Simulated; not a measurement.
# LiH (NiAs type): optics inputs, tried as typed, part 2 of 2

Aim: run 4 optics inputs for LiH (NiAs type) as typed, and read from each log whether it ends well.

Plane waves, PAW; the settings change from run to run, as each input shows. Earlier steps stand in the parts before.

**4. Input 3**

Contents of input.yaml:

```yaml
crystal:
  lattice:
    - [2.7815484432, 0.0, 0.0]
    - [-1.3907742216, 2.4088916137, 0.0]
    - [0.0, 0.0, 4.8729607008]
  atoms:
    - { symbol: Li, position: [0.0, 0.0, 0.0] }
    - { symbol: Li, position: [0.0, 0.0, 0.5] }
    - { symbol: H, position: [0.3333333333, 0.6666666667, 0.25] }
    - { symbol: H, position: [0.6666666667, 0.3333333333, 0.75] }
kpoints:
  mp_grid: { grid: [12, 12, 6] }
hamiltonian:
  xc: r2scan
scf:
  occupations: { method: fixed }
output:
  optics:
    e_range: [0, 15]
    de: 0.2
    sigma: 0.05
    scissors: 2.5
    scheme: fermi_dirac
    bands: auto
```

On the command line:

```sh
> dft run input.yaml --threads 4 --pin off --max-ram 3686MiB --backend cpu --events-out ev --progress --plain --runs-dir out
```

The program printed:

```text
Warning: RAYON_NUM_THREADS=4 ignored (pool sized by the plan → 4); use --threads N
Engine: dft, aarch64-unknown-linux-gnu
Pseudopotentials: kind: paw
Pseudopotential: Li, paw, valence charge 3, recommended cutoff 500 eV (meta_gga), Li.paw
Pseudopotential: H, paw, valence charge 1, recommended cutoff 500 eV (meta_gga), H.paw
Functional definition: r2SCAN
  parameter k0 = 0.174
  parameter k1 = 0.065
  parameter a1 = 4.9479
  exchange = r2scan_x(k0 = k0, k1 = k1, a1 = a1)
  correlation = r2scan_c
Crystal: 4 atoms, lattice volume = 32.651 Å³
Basis set: ecut = 500 eV, 845 PW (Γ), exchange–correlation on 96×96×144 points (64 copies of the dense FFT grid, shifted against one another)
Bands: 8, of which v1, the nominal top of the filled ones, is band 4 counted from 1 (3 counted from 0)
Symmetry: 24 space group operations
Space group: P63/mmc (ITA 194), of the structure as read, at distance tolerance 3.2e-5 Å
k-points: 76 of 864
Non-local potential: Li, projectors of the file, l = 0: 3, l = 1: 2, l = 2: 1
Non-local potential: H, projectors of the file, l = 0: 2, l = 1: 1
PAW form: soft (Blöchl's): semilocal exchange-correlation on the pseudo side does not see the compensation charge
PAW one-centre angular grid: Li, 302 points (default); XC on 327 of its mesh's 2665 points in the sphere
PAW one-centre angular grid: H, 302 points (default); XC on 160 Gauss nodes
Initial density: superposition of atomic densities (neutral atoms: chi_scale 0, normalization atom), corrected by the library's trained network
Initial wavefunctions: pseudopotential atomic-orbital guess
Functional: x = r2scan, c = r2scan; τ floored in thin density (d = 2e-4 eV/Å³)
SCF iter   1: F=—  HF=-443.746526 eV  |F-HF|=—  |Δ(HF+E_count)|=         —  Δρ=3.17e-3  dr2=2.05e-3  dr2_τ=4.10e-3  ethr=1.77e-3  ⟨swp⟩=3.6  Hψ=3425  notcnv=0  defer=137
preconditioner: auto → none  [insulator: Δε(μ)=4.753 eV  Ē_g=11.258 eV  n_scr=2 (ndim 8)  ℏωp=13.0 eV  f_vac=0.000  ε∞_Penn≈2.3]
SCF iter   2: F=—  HF=-443.818911 eV  |F-HF|=—  |Δ(HF+E_count)|=   7.24e-2  Δρ=2.78e-3  dr2=2.47e-3  dr2_τ=1.88e-5  ethr=2.56e-5  ⟨swp⟩=2.9  Hψ=1799  notcnv=0  defer=151
SCF iter   3: F=—  HF=-443.819718 eV  |F-HF|=—  |Δ(HF+E_count)|=   8.08e-4  Δρ=5.16e-4  dr2=6.57e-5  dr2_τ=2.38e-6  ethr=2.56e-5  ⟨swp⟩=2.1  Hψ=894  notcnv=0  defer=152
SCF iter   4: F=—  HF=-443.819810 eV  |F-HF|=—  |Δ(HF+E_count)|=   9.14e-5  Δρ=9.60e-5  dr2=1.06e-6  dr2_τ=1.31e-7  ethr=8.21e-7  ⟨swp⟩=2.0  Hψ=912  notcnv=0  defer=152
SCF iter   5: F=—  HF=-443.819811 eV  |F-HF|=—  |Δ(HF+E_count)|=   1.79e-6  Δρ=4.29e-6  dr2=3.91e-9  dr2_τ=2.22e-10  ethr=1.32e-8  ⟨swp⟩=2.0  Hψ=760  notcnv=0  defer=1
SCF iter   6: F=—  HF=-443.819811 eV  |F-HF|=—  |Δ(HF+E_count)|=   1.22e-9  Δρ=6.89e-7  dr2=1.48e-10  dr2_τ=2.43e-12  ethr=4.89e-11  ⟨swp⟩=2.0  Hψ=764  notcnv=0  defer=1
SCF iter   7: F=-443.819811 eV  HF=-443.819811 eV  |F-HF|=7.39e-13  |Δ(HF+E_count)|=  5.41e-11  Δρ=1.24e-7  dr2=5.08e-12  dr2_τ=4.38e-14  ethr=1.00e-12  ⟨swp⟩=3.3  Hψ=2375  notcnv=0
SCF 1 converged in 7 iterations: F = -443.819811 eV  dr2 = 5.08e-12
NSCF: frozen V_eff on 76 k-points
Optics k sum: 0 of 76 k-points
[...]
output.optics: what the bands over the 22 summed would add to eps1, eps2 and the energy-loss function is held between a lower and an upper bound (4 Lanczos steps). eps1, eps2 and their loss function (loss_summed_bands) are given on every row as the summed bands alone make them. Along an axis, on a row where the two bounds hold the loss function to about 1 % of the greater of itself and 0.5 % of |1/eps|, its cell (loss_completed) is given, with the completed eps1 and eps2 that it is formed of (a cell that is left empty reads nan in the table and null in the record). The two bounds hold it so along every axis on all 76 rows up to 15.000 eV. The run works to bound the rows up to 23.894 eV and no higher ones: a peak of the loss function over that energy may be left empty with no warning. To have the run work for it, set output.optics.bands.spectra_wanted_up_to to a higher energy. perfect_screening_sum, loss_f_sum_n_eff and, beside carriers, perfect_screening_limit are those of loss_summed_bands: over the bounded function the two sums would run over rows that are not all bounded, and lack what the bands left out lay past the top of the energy grid. Bounded is said of the bands left out alone, which are those that the basis at basis.ecutwfc holds: it says nothing of that cutoff, of the k-point mesh, of what the sum inside its cells errs by (eps2_relative_error), of the factors of all_electron_strengths, nor of how far the SCF is converged. The bands left out are taken at the k-points, and what their mean over the points' cells stands off that by is in neither bound: the run's estimate of it, which the test of a row counts in, is 0.01 % of |eps| at the most among the values given; where the mean stood off by over 0.5 % the points' spread read 0.1 to 3 times that
SCF converged after 7 iterations
Free energy (F): -443.819811 eV
Harris-Foulkes:  -443.819811 eV  (|F-HF|=7.39e-13)
Internal energy: -443.819811 eV  (E = F + TS)
E sigma→0 (E₀):  -443.819811 eV
Fermi energy:    0.285421 eV
--- Per-component energies (eV) ---
  E_band       = -188.928303
  E_kinetic    = 72.430885
  E_local      = -252.841566  (includes V_loc(G=0)·N_el)
  E_nonlocal   = -63.551438
  E_hartree    = 70.928452
  E_xc         = -40.149045
  E_vxc        = -56.304123  (∫ρ·V_xc dr)
  E_paw        = -44.732555  (= ΣΔE_a)
  E_vpaw       = -33.299648  (= ΣTr[D̂ρ^β])
  E_aug_tail   = -0.001149  (compensation charges beyond the density's cutoff)
  E_vtau       = 2.781833  (kinetic-family band-sum trace: ∫τ·v_τ [+ j·A + Jᵃ·Aᵃ] dr)
  E_ewald      = -185.903394
  E_smearing   = -0.000000  (= −TS)
  E_closure    = -0.000000  (closes the sum)
  Σ components = -443.819811   (vs F -443.819811, Δ=0.00e0)
--- Band table (eV; the first three rows and the last of 76) ---
  k-point 0: bands = ["-45.3970", "-45.3321", "-5.0759", "-2.6991", "5.4523", "16.0524", "17.4525", "17.9828"]
  k-point 1: bands = ["-45.3926", "-45.3364", "-4.9631", "-2.9409", "5.9974", "15.0697", "16.2022", "18.1467"]
  k-point 2: bands = ["-45.3808", "-45.3483", "-4.6341", "-3.5029", "7.4673", "12.1829", "16.6349", "18.0590"]
  k-point 75: bands = ["-45.3258", "-45.3258", "-0.3265", "-0.3265", "5.5390", "5.5390", "8.5126", "8.5126"]
```

It took 13 s on 4 threads of Arm Neoverse V2, shared host; peak memory 0.59 GiB.

optics.tsv begins:

```
# eps_inf(xx yy zz) = 2.906699 2.906699 2.865782
# eps_inf_bands = all
# eps_inf_summed_bands(xx yy zz) = 2.897603 2.897603 2.856667
# eps_inf_completed(xx yy zz) = 2.906699 2.906699 2.865782
# eps2_relative_error = 0.0008
# eps_inf_relative_error = 0.0039
# f_sum_n_eff(xx yy zz) = 5.705354 5.705354 5.692530 of n_electrons = 8.000000
# n_bands = 22
# n_bands_set_by = photon_energy
# valid_up_to_ev = 32.967542
# least_direct_gap_ev = 5.631516e0 at k(fractional) = 0.083333 0.416667 0.166667, k_point = 45, channel = 0, bands = 3 4 (counted from 0)
```

The dielectric function from optics.tsv (yy equals xx), one row in 3 (narrow peaks fall between the rows):

```tsv
E (eV)	ε₂ xx	ε₂ zz	ε₁ xx	ε₁ zz
7.20	0.00	0.00	5.85	5.31
7.80	0.02	0.02	8.86	7.52
8.40	12.42	8.71	10.39	6.70
9.00	9.40	4.42	-1.39	4.65
9.60	5.32	10.29	-1.73	5.36
10.20	3.62	8.55	-1.34	-0.85
10.80	2.43	5.32	-0.93	-3.28
11.40	2.40	3.25	0.16	-2.60
12.00	2.58	2.19	-0.70	-2.00
12.60	2.12	1.60	-0.75	-1.53
13.20	1.73	1.23	-0.73	-1.18
13.80	1.41	0.98	-0.66	-0.90
14.40	1.17	0.79	-0.55	-0.68
15.00	1.04	0.66	-0.46	-0.49
```

Tallest peaks of ε₂ (mean of the periodic axes): 11.6 at 8.60 eV, 7.0 at 9.60 eV, 3.0 at 11.60 eV.

**5. Input 4**

input.yaml, as its differences from that of step 4:

```diff
@@ -13,3 +13,3 @@
 hamiltonian:
-  xc: r2scan
+  xc: lda
 scf:
@@ -18,7 +18,8 @@
   optics:
-    e_range: [0, 15]
-    de: 0.2
-    sigma: 0.05
-    scissors: 2.5
-    scheme: fermi_dirac
-    bands: auto
+    e_range: [0.5, 20]
+    de: 0.05
+    sigma: 0.4
+    scissors: 0.6
+    scheme: gaussian
+    bands: scf
+    kdotp_interpolation: "off"
```

On the command line:

```sh
> dft run input.yaml --threads 4 --pin off --max-ram 3686MiB --backend cpu --events-out ev --progress --plain --runs-dir out
```

The program printed:

```text
Warning: RAYON_NUM_THREADS=4 ignored (pool sized by the plan → 4); use --threads N
[... 4 set-up lines as earlier in the session ...]
Functional definition: SPW92
  exchange = slater_x
  correlation = pw_c
Crystal: 4 atoms, lattice volume = 32.651 Å³
Basis set: ecut = 420 eV, 653 PW (Γ)
Bands: 8, of which v1, the nominal top of the filled ones, is band 4 counted from 1 (3 counted from 0)
[... 2 set-up lines as earlier in the session ...]
k-points: 76 of 864
[... 7 set-up lines as earlier in the session ...]
Functional: x = slater, c = lda
SCF iter   1: F=—  HF=-436.212266 eV  |F-HF|=—  |Δ(HF+E_count)|=         —  Δρ=1.26e-2  dr2=3.48e-2  ethr=1.77e-3  ⟨swp⟩=3.2  Hψ=3229  notcnv=0  defer=144
preconditioner: auto → none  [insulator: Δε(μ)=3.935 eV  Ē_g=10.227 eV  n_scr=2 (ndim 8)  ℏωp=13.0 eV  f_vac=0.000  ε∞_Penn≈2.6]
SCF iter   2: F=—  HF=-436.193560 eV  |F-HF|=—  |Δ(HF+E_count)|=   1.87e-2  Δρ=4.27e-3  dr2=3.68e-3  ethr=4.35e-4  ⟨swp⟩=1.4  Hψ=1259  notcnv=0  defer=139
SCF iter   3: F=—  HF=-436.190829 eV  |F-HF|=—  |Δ(HF+E_count)|=   2.73e-3  Δρ=1.82e-4  dr2=5.12e-6  ethr=4.60e-5  ⟨swp⟩=2.1  Hψ=1027  notcnv=0  defer=147
SCF iter   4: F=—  HF=-436.190825 eV  |F-HF|=—  |Δ(HF+E_count)|=   3.72e-6  Δρ=1.90e-5  dr2=8.95e-8  ethr=6.40e-8  ⟨swp⟩=2.7  Hψ=886  notcnv=0  defer=1
SCF iter   5: F=—  HF=-436.190824 eV  |F-HF|=—  |Δ(HF+E_count)|=   1.16e-6  Δρ=2.69e-6  dr2=1.63e-9  ethr=1.12e-9  ⟨swp⟩=1.8  Hψ=712  notcnv=0
SCF iter   6: F=-436.190824 eV  HF=-436.190824 eV  |F-HF|=7.96e-13  |Δ(HF+E_count)|=  5.55e-11  Δρ=8.12e-8  dr2=7.30e-13  ethr=1.00e-12  ⟨swp⟩=2.2  Hψ=2287  notcnv=0
SCF 1 converged in 6 iterations: F = -436.190824 eV  dr2 = 7.30e-13
SCF converged after 6 iterations
Free energy (F): -436.190824 eV
Harris-Foulkes:  -436.190824 eV  (|F-HF|=7.96e-13)
Internal energy: -436.190824 eV  (E = F + TS)
E sigma→0 (E₀):  -436.190824 eV
Fermi energy:    0.537598 eV
--- Per-component energies (eV) ---
  E_band       = -178.533403
  E_kinetic    = 70.741507
  E_local      = -250.365686  (includes V_loc(G=0)·N_el)
  E_nonlocal   = -63.310437
  E_hartree    = 69.916984
  E_xc         = -39.348774
  E_vxc        = -51.328526  (∫ρ·V_xc dr)
  E_paw        = -37.918913  (= ΣΔE_a)
  E_vpaw       = -24.102123  (= ΣTr[D̂ρ^β])
  E_aug_tail   = -0.002111  (compensation charges beyond the density's cutoff)
  E_ewald      = -185.903394
  E_smearing   = -0.000000  (= −TS)
  E_closure    = -0.000000  (closes the sum)
  Σ components = -436.190824   (vs F -436.190824, Δ=0.00e0)
--- Band table (eV; the first three rows and the last of 76) ---
  k-point 0: bands = ["-42.9623", "-42.8864", "-4.8335", "-2.5685", "4.8314", "14.8865", "16.3615", "16.4141"]
  k-point 1: bands = ["-42.9573", "-42.8915", "-4.7270", "-2.8025", "5.3541", "14.0222", "15.0313", "16.5713"]
  k-point 2: bands = ["-42.9434", "-42.9055", "-4.4163", "-3.3420", "6.7588", "11.2586", "15.4488", "16.8099"]
  k-point 75: bands = ["-42.8790", "-42.8790", "-0.1379", "-0.1379", "4.7844", "4.7844", "7.6116", "7.6116"]
```

It took 0.63 s on 4 threads of Arm Neoverse V2, shared host; peak memory 0.28 GiB.

optics.tsv begins:

```
# eps_inf(xx yy zz) = 3.967215 3.967215 3.845440
# eps_inf_bands = summed_by_request
# eps_inf_summed_bands(xx yy zz) = 3.967215 3.967215 3.845440
# eps_inf_relative_error = 0.0097
# f_sum_n_eff(xx yy zz) = 3.745695 3.745695 3.807401 of n_electrons = 8.000000
# n_bands = 8
# valid_up_to_ev = 7.149473
# least_direct_gap_ev = 4.619616e0 at k(fractional) = 0.000000 -0.500000 0.000000, k_point = 24, channel = 0, bands = 3 4 (counted from 0)
```

The dielectric function from optics.tsv (yy equals xx), one row in 4, cut at 7.1 eV, above which the bands summed leave lines out:

```tsv
E (eV)	ε₂ xx	ε₂ zz	ε₁ xx	ε₁ zz
4.30	0.01	0.00	6.91	6.17
4.50	0.07	0.03	7.76	6.76
4.70	0.39	0.20	9.05	7.65
4.90	1.51	0.87	10.76	8.87
5.10	3.98	2.47	12.23	9.98
5.30	7.52	4.81	12.32	10.05
5.50	11.00	6.75	10.50	8.79
5.70	13.30	7.50	7.13	7.09
5.90	13.73	7.42	3.08	5.92
6.10	12.19	7.28	-0.41	5.48
6.30	9.50	7.66	-2.25	5.42
6.50	7.07	8.70	-2.25	5.06
6.70	6.04	9.87	-1.43	3.80
6.90	6.03	10.24	-1.28	1.72
7.10	5.70	9.34	-1.92	-0.08
```

Tallest peaks of ε₂ in the range shown (mean of the periodic axes): 11.7 at 5.85 eV, 7.4 at 6.85 eV.

**6. How the runs ended**

The summary covers parts 1 to 2.

| input | settings | ended | result | fault | time |
| --- | --- | --- | --- | --- | --- |
| 1 | PBE, 1×1×1, fermi-dirac width 0.15 eV, scissors 1 eV | converged | ε∞ 3.29 (xx, yy), 3.15 (zz); tallest peak of ε₂: 10.1 at 6.70 eV (complete to 7.8 eV) | the mesh is a single k point | 0.64 s |
| 2 | r2SCAN, 12×12×6, gaussian width 0.03 eV, scissors 0.3 eV | converged | ε∞ 3.45 (xx, yy), 3.38 (zz); tallest peak of ε₂: no peak (range ends at 6.0 eV) |  | 2.5 s |
| 3 | r2SCAN, 12×12×6, fermi-dirac width 0.05 eV, scissors 2.5 eV | converged | ε∞ 2.91 (xx, yy), 2.87 (zz); tallest peak of ε₂: 11.6 at 8.60 eV |  | 13 s |
| 4 | LDA, 12×12×6, gaussian width 0.4 eV, scissors 0.6 eV | converged | ε∞ 3.97 (xx, yy), 3.85 (zz); tallest peak of ε₂: 11.7 at 5.85 eV (complete to 7.1 eV) |  | 0.63 s |

In words: 4 converged. Among the runs without a faulty setting ε∞ spans 2.89 (r2SCAN, scissors 2.5 eV) to 3.93 (LDA, scissors 0.6 eV); the bands summed and other settings may differ too, as the inputs show. These values shouldn't be quoted for the material: the settings weren't chosen for accuracy.
